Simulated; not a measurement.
# Hf3N4: the cost of one run

Computed with an electronic-structure code (DFT PBEsol, scalar-relativistic, plane waves, PAW, unless a step's input says otherwise).

1 further run of the same task is left out (set aside as unsound or not needed). Runs told in other sessions of the task aren't counted.

## 1. The structure to begin with

The structure is tetragonal, space group P4mm (No. 99). Conventional cell: a = 3.183 Å, b = 3.183 Å, c = 21.547 Å, α = 90.00°, β = 90.00°, γ = 90.00°. Hf (site symmetry 4mm) has 5 N at 2.17 to 2.25 Å in its first shell of neighbours. Around N (site symmetry 4mm) lie 5 Hf at 2.21 to 2.25 Å. Hf (site symmetry 4mm) is surrounded by 6 N at 2.21 to 2.33 Å. Around N (site symmetry 4mm) lie 6 Hf at 2.17 to 2.25 Å. Hf (site symmetry 4mm) is surrounded by 5 N at 2.17 to 2.26 Å. Around N (site symmetry 4mm) lie 1 N at 0.97 Å.

As a file:

```
CELL_PARAMETERS angstrom
3.18321 0.00000 0.00000
0.00000 3.18321 0.00000
0.00000 0.00000 21.54654
ATOMIC_POSITIONS crystal
Hf 0.50000 0.50000 0.18564
N 0.00000 0.00000 0.18564
Hf 0.00000 0.00000 0.28837
N 0.50000 0.50000 0.28628
Hf 0.50000 0.50000 0.38691
N 0.00000 0.00000 0.39665
N 0.00000 0.00000 0.44167
```

This is the geometry of the first run shown, built on a cell relaxed beforehand with the same method.

## 2. What is varied

Atoms count from 1 in the order of the input.

N is moved along a line over the surface and along the normal, above a rigid substrate.

- position of N7 along the diagonal of the surface cell, from above N6: 8 values from 0.00 to 3.94 Å, periodic
- height of N7 above the plane of N6: 8 values from 0.97 to 4.01 Å

Nothing else is relaxed. Points are written as (first, second).

## 3. The run at (0.00 Å, 0.97 Å)

A dipole layer in the vacuum cancels the field that periodic copies would set up if the slab's two faces differ.

Contents of input.yaml:

```yaml
crystal:
  lattice:
    - [3.1832060685, 0.0, 0.0]
    - [0.0, 3.1832060685, 0.0]
    - [0.0, 0.0, 21.5465394234]
  atoms:
    - { symbol: Hf, position: [0.5, 0.5, 0.1856446607] }
    - { symbol: "N", position: [0.0, 0.0, 0.1856446607] }
    - { symbol: Hf, position: [0.0, 0.0, 0.2883707341] }
    - { symbol: "N", position: [0.5, 0.5, 0.2862821398] }
    - { symbol: Hf, position: [0.5, 0.5, 0.3869148661] }
    - { symbol: "N", position: [0.0, 0.0, 0.3966548528] }
    - { symbol: "N", position: [0.0, 0.0, 0.441673683], spin: 3.0 }
basis:
  ecutwfc: 420
kpoints:
  mp_grid: { grid: [8, 8, 1] }
hamiltonian:
  xc: pbesol
  pseudopotentials: { kind: paw, paw: { folder: soft_1 } }
scf:
  occupations: { method: gaussian, width: 0.1 }
output:
  forces: true
  eigenvalues: true
  populations: true
magnetization:
  spin_polarized: true
efield:
  axis: 3
  dipole_correction: true
  ramp_width: 0.04
```

Command:

```sh
dft run input.yaml --threads 1 --pin off --max-ram 3072MiB --backend cpu --events-out ev --progress --plain --runs-dir out
```

What time and memory should one allow on 1 thread of Intel Xeon at 2.50GHz (Skylake/Cascade Lake), shared host?

About 3.1 min, with a peak of 0.64 GiB.
